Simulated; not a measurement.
# Ca2SiN2: a trial structure relaxed

The task: take a trial cell of Ca2SiN2 to zero force and stress.

Computed with an electronic-structure code (DFT PBE, scalar-relativistic, plane waves, PAW, unless a step's input says otherwise).

### Step 1. Starting point

The structure is trigonal, space group R-3m (No. 166). Conventional cell: a = 4.639 Å, b = 4.639 Å, c = 13.010 Å, α = 90.00°, β = 90.00°, γ = 120.00°. Around Ca (site symmetry 3m) lie 1 N at 1.78 Å and 1 Si at 2.13 Å. Si (site symmetry -3m) is surrounded by 2 Ca at 2.13 Å. Around N (site symmetry 3m) lie 1 Ca at 1.78 Å.

Structure file:

```cif
data_structure
_symmetry_space_group_name_H-M 'R-3m:H'
_symmetry_Int_Tables_number 166
_cell_length_a 4.6393
_cell_length_b 4.6393
_cell_length_c 13.0105
_cell_angle_alpha 90.000
_cell_angle_beta 90.000
_cell_angle_gamma 120.000
_cell_volume 242.51
loop_
_atom_site_label
_atom_site_type_symbol
_atom_site_symmetry_multiplicity
_atom_site_Wyckoff_symbol
_atom_site_fract_x
_atom_site_fract_y
_atom_site_fract_z
_atom_site_occupancy
Ca1 Ca 6 c 0.00000 0.00000 0.83626 1
Si1 Si 3 a 0.00000 0.00000 0.00000 1
N1 N 6 c 0.33333 0.66667 0.96752 1
```

Recipe of the guess: random cell by space group and Wyckoff sites (R-3m, No. 166). Its size is a rough estimate.

### Step 2. A first look at the guess

input.yaml reads:

```yaml
crystal:
  lattice:
    - [2.31965025, 1.3392507, 4.33683286]
    - [-2.31965025, 1.3392507, 4.33683286]
    - [0.0, -2.6785014, 4.33683286]
  atoms:
    - { symbol: Ca, position: [0.83626394, 0.83626394, 0.83626394] }
    - { symbol: Ca, position: [0.16373606, 0.16373606, 0.16373606] }
    - { symbol: Si, position: [0.0, 0.0, 0.0] }
    - { symbol: "N", position: [0.3008535, 0.3008535, 0.3008535] }
    - { symbol: "N", position: [0.6991465, 0.6991465, 0.6991465] }
basis:
  ecutwfc: 420
kpoints:
  mp_grid: { grid: [6, 6, 6] }
hamiltonian:
  xc: pbe
scf:
  occupations: { method: gaussian, width: 0.1 }
  lower_state_search: "off"
output:
  forces: true
  stress: true
  eigenvalues: true
```

Run with:

```bash
dft run input.yaml --threads 1 --pin off --max-ram 2560MiB --backend cpu --events-out ev --progress --plain --runs-dir out
```

Standard output, shortened:

```text
Warning: RAYON_NUM_THREADS=1 ignored (pool sized by the plan → 1); use --threads N
[...]
Pseudopotentials: kind: paw
Pseudopotential: Ca, paw, valence charge 10, recommended cutoff 420 eV (normal), Ca.paw
Pseudopotential: Si, paw, valence charge 4, recommended cutoff 420 eV (normal), Si.paw
Pseudopotential: N, paw, valence charge 5, recommended cutoff 420 eV (normal), N.paw
Functional definition: PBE
[...]
Crystal: 5 atoms, lattice volume = 80.837 Å³
Basis set: ecut = 420 eV, 1593 PW (Γ), exchange–correlation on 72×72×72 points (8 copies of the dense FFT grid, shifted against one another)
Bands: 22, of which v1, the nominal top of the filled ones, is band 17 counted from 1 (16 counted from 0)
Symmetry: 12 space group operations
[...]
SCF converged after 8 iterations
Free energy (F): -5023.426918 eV
[...]
E sigma→0 (E₀):  -5023.418252 eV
Entropy (-TS):   -0.017332 eV (-3.466 meV/atom)
Fermi energy:    8.429775 eV
[...]
--- Forces (eV/Å), atoms counted from 1 ---
  atom   1  Ca     0.00000000     0.00000000    -1.51212806
  atom   2  Ca     0.00000000    -0.00000000     1.51212806
  atom   3  Si     0.00000000    -0.00000000     0.00000000
  atom   4  N     -0.00000000    -0.00000000     4.05876450
  atom   5  N      0.00000000     0.00000000    -4.05876450
[...]
--- Stress (GPa, compression-positive) ---
        2.090707       0.000000      -0.000000
        0.000000       2.090707      -0.000000
       -0.000000      -0.000000      85.001811
  P = ⅓ Tr σ = 29.7277 GPa (297.277 kbar)
--- Band table (eV; the first three rows and the last of 32) ---
[... band rows left out ...]
[...]
```

Run time: 10 s. Hardware: 1 thread of Intel Xeon at 2.50GHz (Skylake/Cascade Lake), shared host; peak memory 0.38 GiB.

Read-out: pressure 29.7 GPa, largest force 4.06 eV/Å, gap on this mesh none (metal). A cheap, loose relaxation comes first.

### Step 3. Spin check on a coarse mesh

Edit input.yaml of step 2 so:

```diff
@@ -9,4 +9,4 @@
     - { symbol: Si, position: [0.0, 0.0, 0.0] }
-    - { symbol: "N", position: [0.3008535, 0.3008535, 0.3008535] }
-    - { symbol: "N", position: [0.6991465, 0.6991465, 0.6991465] }
+    - { symbol: "N", position: [0.3008535, 0.3008535, 0.3008535], spin: 1.0 }
+    - { symbol: "N", position: [0.6991465, 0.6991465, 0.6991465], spin: 1.0 }
 basis:
@@ -24 +24,4 @@
   eigenvalues: true
+  populations: true
+magnetization:
+  spin_polarized: true
```

Run with:

```bash
dft run input.yaml --threads 1 --pin off --max-ram 2560MiB --backend cpu --events-out ev --progress --plain --runs-dir out
```

Standard output, shortened:

```text
[...]
SCF converged after 21 iterations
Magnetization: -0.0000 μB (17.0000 up, 17.0000 down)
Absolute magnetization: 0.0000 μB (∫|ρ↑−ρ↓|, with the PAW one-centre terms)
Spin contamination: 0.0000 ħ² per cell (⟨S²⟩ above its minimum at these occupations)
[...]
        0.000000       2.090957      -0.000000
       -0.000000      -0.000000      85.001253
  P = ⅓ Tr σ = 29.7277 GPa (297.277 kbar)
--- Band table (eV; the first three rows and the last of 64) ---
[... band rows left out ...]
[...]
--- Löwdin populations: 5 sites ---
  site symbol       q [e]    m [muB]
     0     Ca      8.2018     0.0000
     1     Ca      8.2018     0.0000
     2     Si      4.1289     0.0000
     3      N      5.9781    -0.0000
     4      N      5.9781    -0.0000
  spilling = 0.044450 (of n_electrons = 34.000000)
```

Wall time 46 s (1 thread of Intel Xeon at 2.50GHz (Skylake/Cascade Lake), shared host); peak memory 0.43 GiB.

By site:

| atom | Löwdin electrons |
| --- | --- |
| Ca1 | 8.20 |
| Ca2 | 8.20 |
| Si3 | 4.13 |
| N4 | 5.98 |
| N5 | 5.98 |

The Löwdin counts miss 1.51 of the 34 electrons, which the atomic orbitals do not span, so they are no charges.

The same cell is solved with trial moments on N. The largest site moment that stays is 0.00 μB and the cell's total 0.00 μB. The workflow keeps spin only above 0.25 μB on a site, so the next run goes without spin.

(Part 1 of 4 ends here.)
